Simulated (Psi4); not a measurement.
# SiF3 (trifluorosilyl) at UDSD-PBEP86/aug-cc-pVDZ (density fitting for correlation), part 2 of 2

Psi4 1.11. The steps go on from the part before.

### 3 The singlet anion, same level

job.py

```python
import psi4

psi4.set_memory('1600 MB')
psi4.set_num_threads(1)
psi4.set_output_file('run.log', False)

m = psi4.geometry("""
-1 1
F      1.48315155    -0.95816673     2.17639758
Si    -0.53432006     0.40262505     0.44272504
F     -1.87887910    -1.68610813    -1.21762613
F      0.93004761     2.24164982    -1.40149648
units au
symmetry c1
""")

psi4.set_options({
    'basis': 'aug-cc-pVDZ',
    'puream': True,
    'e_convergence': 1e-09,
    'd_convergence': 1e-08,
    'scf_type': 'pk',
    'dft_radial_points': 99,
    'dft_spherical_points': 590,
    'num_frozen_docc': 8,
})

E = psi4.energy('dsd-pbep86')
print(f'dsd-pbep86 energy: {E:.10f} Eh')
for k, v in sorted(psi4.core.scalar_variables().items()):
    print(f'{k:45s} {v:18.10f}')
```

Run with:

```bash
$ python job.py
```

run.log:

```text
,

    h
    h
    h

    -----------------------------------------------------------------------

   => Loading Basis Set <=

    Name: AUG-CC-PVDZ
    Role: ORBITAL
    Keyword: BASIS

         ---------------------------------------------------------
                                   SCF
                              RKS Reference
                        1 Threads,   1525 MiB Core
         ---------------------------------------------------------

  ==> Geometry <==

    Molecular point group: c1
    Full point group: C1

    Geometry (in Bohr), charge = -1, multiplicity = 1:

       Center              X                  Y                   Z               Mass
    ------------   -----------------  -----------------  -----------------  -----------------
         F            1.539610118318    -1.000709836255     2.129617335381    18.998403162730
         SI          -0.477861491682     0.360081943745     0.395944795381    27.976926534650
         F           -1.822420531682    -1.728651236255    -1.264406374619    18.998403162730
         F            0.986506178318     2.199106713745    -1.448276724619    18.998403162730

  Running in c1 symmetry.

  Rotational constants: A =      0.24749  B =      0.24742  C =      0.13570 [cm^-1]
  Rotational constants: A =   7419.59684  B =   7417.31794  C =   4068.29374 [MHz]
  Nuclear repulsion =  176.798451345898798

  Charge       = -1
  Multiplicity = 1
  Electrons    = 42
  Nalpha       = 21
  Nbeta        = 21

  ==> Algorithm <==

  SCF Algorithm Type is PK.
  DIIS enabled.
  MOM disabled.
  Fractional occupation disabled.
  Guess Type is SAD.
  Energy threshold   = 1.00e-09
  Density threshold  = 1.00e-08
  Integral threshold = 1.00e-12

  ==> Primary Basis <==

  Basis Set: AUG-CC-PVDZ
    Blend: AUG-CC-PVDZ
    Number of shells: 38
    Number of basis functions: 96
    Number of Cartesian functions: 104
    Spherical Harmonics?: true
    Max angular momentum: 2

  ==> DFT Potential <==

   => LibXC <=

    Version 7.1.2

   => Composite Functional: DSD-PBEP86 <=

    DSD-PBEP86 SCS Double Hybrid XC Functional (not dispersion corrected)

    Deriv               =              1
    GGA                 =           TRUE
    Meta                =          FALSE

    Exchange Hybrid     =           TRUE
    MP2 Hybrid          =           TRUE

   => Exchange Functionals <=

    0.2800     XC_GGA_X_PBE

   => Exact (HF) Exchange <=

    0.7200               HF

   => Correlation Functionals <=

    0.4400     XC_GGA_C_P86

   => MP2 Correlation <=

    MP2 SCS Hybrid      =           TRUE
    MP2 OS Alpha        =       0.510000
    MP2 SS Alpha        =       0.360000

   => LibXC Density Thresholds  <==

    XC_GGA_C_P86:  1.00E-15
    XC_GGA_X_PBE:  1.00E-15

   => Molecular Quadrature <=

    Radial Scheme          =       TREUTLER
    Pruning Scheme         =           NONE
    Nuclear Scheme         =       TREUTLER

    Blocking Scheme        =         OCTREE
    BS radius alpha        =              1
    Pruning alpha          =              1
    Radial Points          =             99
    Spherical Points       =            590
    Total Points           =         228403
    Total Blocks           =           1706
    Max Points             =            256
    Max Functions          =             96
    Weights Tolerance      =       1.00E-15

  ==> Integral Setup <==

  Using in-core PK algorithm.
   Calculation information:
      Number of atoms:                   4
      Number of AO shells:              38
      Number of primitives:            128
      Number of atomic orbitals:       104
      Number of basis functions:        96

      Integral cutoff                 1.00e-12
      Number of threads:                 1

  Performing in-core PK
  Using 21682992 doubles for integral storage.
  We computed 272420 shell quartets total.
  Whereas there are 274911 unique shell quartets.

  ==> DiskJK: Disk-Based J/K Matrices <==

    J tasked:                  Yes
    K tasked:                  Yes
    wK tasked:                  No
    Memory [MiB]:              648
    Schwarz Cutoff:          1E-12

  Cached 50.0% of DFT collocation blocks in 0.267 [GiB].

  Minimum eigenvalue in the overlap matrix is 1.0713283825E-03.
  Reciprocal condition number of the overlap matrix is 1.8618203229E-04.
    Using symmetric orthogonalization.

  ==> Pre-Iterations <==

  SCF Guess: Superposition of Atomic Densities via on-the-fly atomic UHF (no occupation information).

   -------------------------
    Irrep   Nso     Nmo
   -------------------------
     A         96      96
   -------------------------
    Total      96      96
   -------------------------

  ==> Iterations <==

                        Total Energy        Delta E     RMS |[F,P]|

   @RKS iter SAD:  -587.30257106729084   -5.87303e+02   0.00000e+00
   @RKS iter   1:  -588.01068205145032   -7.08111e-01   6.01787e-03 DIIS/ADIIS
   @RKS iter   2:  -588.06236871713338   -5.16867e-02   5.20614e-03 DIIS/ADIIS
   @RKS iter   3:  -588.13596742408981   -7.35987e-02   2.71133e-04 DIIS/ADIIS
   @RKS iter   4:  -588.13641465784940   -4.47234e-04   7.48909e-05 DIIS
   @RKS iter   5:  -588.13648382687984   -6.91690e-05   2.31455e-05 DIIS
   @RKS iter   6:  -588.13648991575610   -6.08888e-06   4.95089e-06 DIIS
   @RKS iter   7:  -588.13649030801776   -3.92262e-07   7.76242e-07 DIIS
   @RKS iter   8:  -588.13649031404304   -6.02529e-09   1.14324e-07 DIIS
   @RKS iter   9:  -588.13649031419095   -1.47907e-10   2.36728e-08 DIIS
   @RKS iter  10:  -588.13649031419732   -6.36646e-12   1.40912e-08 DIIS
   @RKS iter  11:  -588.13649031419948   -2.16005e-12   2.82872e-09 DIIS
  Energy and wave function converged.

  ==> Post-Iterations <==

   Electrons on quadrature grid:
      Ntotal   =   41.9999978892 ; deviation = -2.111e-06

    Orbital Energies [Eh]
    ---------------------

    Doubly Occupied:

       1A    -67.717528     2A    -25.547548     3A    -25.547537
       4A    -25.547529     5A     -5.691670     6A     -3.882357
       7A     -3.882357     8A     -3.877617     9A     -1.291621
      10A     -1.264468    11A     -1.264450    12A     -0.534405
      13A     -0.460432    14A     -0.460415    15A     -0.427249
      16A     -0.406693    17A     -0.406683    18A     -0.380479
      19A     -0.380463    20A     -0.366065    21A     -0.036336

    Virtual:

      22A      0.171861    23A      0.171863    24A      0.173994
      25A      0.216749    26A      0.318148    27A      0.318149
      28A      0.366900    29A      0.366931    30A      0.378981
      31A      0.388251    32A      0.388256    33A      0.404061
      34A      0.452829    35A      0.462216    36A      0.463116
      37A      0.463120    38A      0.470887    39A      0.518847
      40A      0.518854    41A      0.565999    42A      0.566076
      43A      0.590121    44A      0.709545    45A      0.709575
      46A      0.764611    47A      0.829190    48A      0.829231
      49A      0.919323    50A      0.919346    51A      0.943124
      52A      1.043975    53A      1.180761    54A      1.180780
      55A      1.444683    56A      1.454389    57A      1.484312
      58A      1.484400    59A      1.591338    60A      1.591362
      61A      1.635058    62A      1.635059    63A      1.658426
      64A      1.661304    65A      1.661348    66A      1.684199
      67A      1.714341    68A      1.714407    69A      1.805425
      70A      1.812497    71A      1.841987    72A      1.842054
      73A      2.118219    74A      2.146952    75A      2.147000
      76A      2.202743    77A      2.359825    78A      2.359889
      79A      3.254796    80A      3.268249    81A      3.268542
      82A      4.868881    83A      4.900820    84A      4.919077
      85A      4.919145    86A      4.928403    87A      4.928444
      88A      5.043617    89A      5.043669    90A      5.060718
      91A      5.060790    92A      5.088884    93A      5.099941
      94A      5.120604    95A      5.120661    96A      5.121383

    Final Occupation by Irrep:
              A
    DOCC [    21 ]
    NA   [    21 ]
    NB   [    21 ]

  @RKS Final Energy:  -588.13649031419948

   => Energetics <=

    Nuclear Repulsion Energy =            176.7984513458987976
    One-Electron Energy =               -1180.4729269867698349
    Two-Electron Energy =                 430.4945573111781414
    DFT Exchange-Correlation Energy =     -14.9565719845066294
    Empirical Dispersion Energy =           0.0000000000000000
    VV10 Nonlocal Energy =                  0.0000000000000000
    Total Energy =                       -588.1364903141994773

Computation Completed

Properties will be evaluated at   0.000000,   0.000000,   0.000000 [a0]

Properties computed using the SCF density matrix

 Multipole Moments:

 ------------------------------------------------------------------------------------
     Multipole            Electronic (a.u.)      Nuclear  (a.u.)        Total (a.u.)
 ------------------------------------------------------------------------------------

 L = 1.  Multiply by 2.5417464519 to convert [e a0] to [Debye]
 Dipole X            :          1.3091164           -0.3567990            0.9523174
 Dipole Y            :         -0.9868215            0.2688580           -0.7179635
 Dipole Z            :         -1.0849661            0.2956353           -0.7893309
 Magnitude           :                                                    1.4301829

 ------------------------------------------------------------------------------------

	total time  =         13 seconds =       0.22 minutes

   => Loading Basis Set <=

    Name: (AUG-CC-PVDZ AUX)
    Role: RIFIT
    Keyword: DF_BASIS_MP2

	 --------------------------------------------------------
	                          DF-MP2
	      2nd-Order Density-Fitted Moller-Plesset Theory
	              RMP2 Wavefunction,   1 Threads

	 --------------------------------------------------------

   => Auxiliary Basis Set <=

  Basis Set: (AUG-CC-PVDZ AUX)
    Blend: AUG-CC-PVDZ-RI
    Number of shells: 94
    Number of basis functions: 308
    Number of Cartesian functions: 368
    Spherical Harmonics?: true
    Max angular momentum: 3

	 --------------------------------------------------------
	                 NBF =    96, NAUX =   308
	 --------------------------------------------------------
	   CLASS    FOCC     OCC    AOCC    AVIR     VIR    FVIR
	   PAIRS       8      21      13      75      75       0
	 --------------------------------------------------------

	-----------------------------------------------------------
	 ==================> DF-MP2 Energies <====================
	-----------------------------------------------------------
	 Reference Energy          =    -588.1364903141994773 [Eh]
	 Singles Energy            =      -0.0000000000000000 [Eh]
	 Same-Spin Energy          =      -0.2202909942611797 [Eh]
	 Opposite-Spin Energy      =      -0.5757111641598636 [Eh]
	 Correlation Energy        =      -0.7960021584210433 [Eh]
	 Total Energy              =    -588.9324924726205381 [Eh]
	-----------------------------------------------------------
	 ================> DF-SCS-MP2 Energies <==================
	-----------------------------------------------------------
	 SCS Same-Spin Scale       =       0.3600000000000000 [-]
	 SCS Opposite-Spin Scale   =       0.5100000000000000 [-]
	 SCS Same-Spin Energy      =      -0.0793047579340247 [Eh]
	 SCS Opposite-Spin Energy  =      -0.2936126937215304 [Eh]
	 SCS Correlation Energy    =      -0.7642837284122295 [Eh]
	 SCS Total Energy          =    -588.9007740426117152 [Eh]
	-----------------------------------------------------------

    DSD-PBEP86 Energy Summary
    -------------------------
    DFT Reference Energy                  =  -588.1364903141994773
    Scaled MP2 Correlation                =    -0.3729174516555551
    @Final double-hybrid DFT total energy =  -588.5094077658550304

	total time  =          0 seconds =       0.00 minutes
```

The script printed:

```text
dsd-pbep86 energy: -588.5094077659 Eh
CURRENT ENERGY                                   -588.5094077659
CURRENT REFERENCE ENERGY                         -588.1364903142
DD SOLVATION ENERGY                                 0.0000000000
DFT FUNCTIONAL TOTAL ENERGY                      -588.1364903142
DFT TOTAL ENERGY                                 -588.5094077659
DFT VV10 ENERGY                                     0.0000000000
DFT XC ENERGY                                     -14.9565719845
DOUBLE-HYBRID CORRECTION ENERGY                    -0.3729174517
DSD-PBEP86 DOUBLE-HYBRID CORRECTION ENERGY         -0.3729174517
DSD-PBEP86 TOTAL ENERGY                          -588.5094077659
GRID ELECTRONS ALPHA                               20.9999989446
GRID ELECTRONS BETA                                20.9999989446
GRID ELECTRONS TOTAL                               41.9999978892
NUCLEAR REPULSION ENERGY                          176.7984513459
ONE-ELECTRON ENERGY                             -1180.4729269868
PCM POLARIZATION ENERGY                             0.0000000000
PE ENERGY                                           0.0000000000
SCF ITERATION ENERGY                             -588.1364903142
SCF ITERATIONS                                     11.0000000000
SCF TOTAL ENERGY                                 -588.1364903142
TWO-ELECTRON ENERGY                               430.4945573112
XC GRID RADIAL POINTS                              99.0000000000
XC GRID SPHERICAL POINTS                          590.0000000000
XC GRID TOTAL POINTS                           228403.0000000000
```

It took 15 s on 1 thread of Intel Xeon at 2.70GHz, shared host; peak memory 0.73 GiB.

### 4 What came out

What follows sums up all 2 parts.

Level: UDSD-PBEP86/aug-cc-pVDZ (density fitting for correlation), 8 core orbitals frozen.

| quantity | value |
| --- | --- |
| doublet SiF3: total energy | -588.45483 Eh |
| doublet SiF3: HOMO energy (SCF part's orbitals) (highest over α and β) | -10.35 eV |
| doublet SiF3: LUMO energy (SCF part's orbitals) (lowest over α and β) | -1.37 eV |
| doublet SiF3: ⟨S²⟩ | 0.752 |
| singlet anion: total energy | -588.50941 Eh |
| singlet anion: HOMO energy (SCF part's orbitals) | -0.99 eV |
| singlet anion: LUMO energy (SCF part's orbitals) | 4.68 eV |
| singlet anion: HOMO–LUMO gap (to an unbound level, set by the basis) | 5.67 eV |
| vertical electron affinity (to the singlet anion) | 1.485 eV |

At fixed nuclei the extra electron is bound by 1.49 eV (143 kJ/mol).
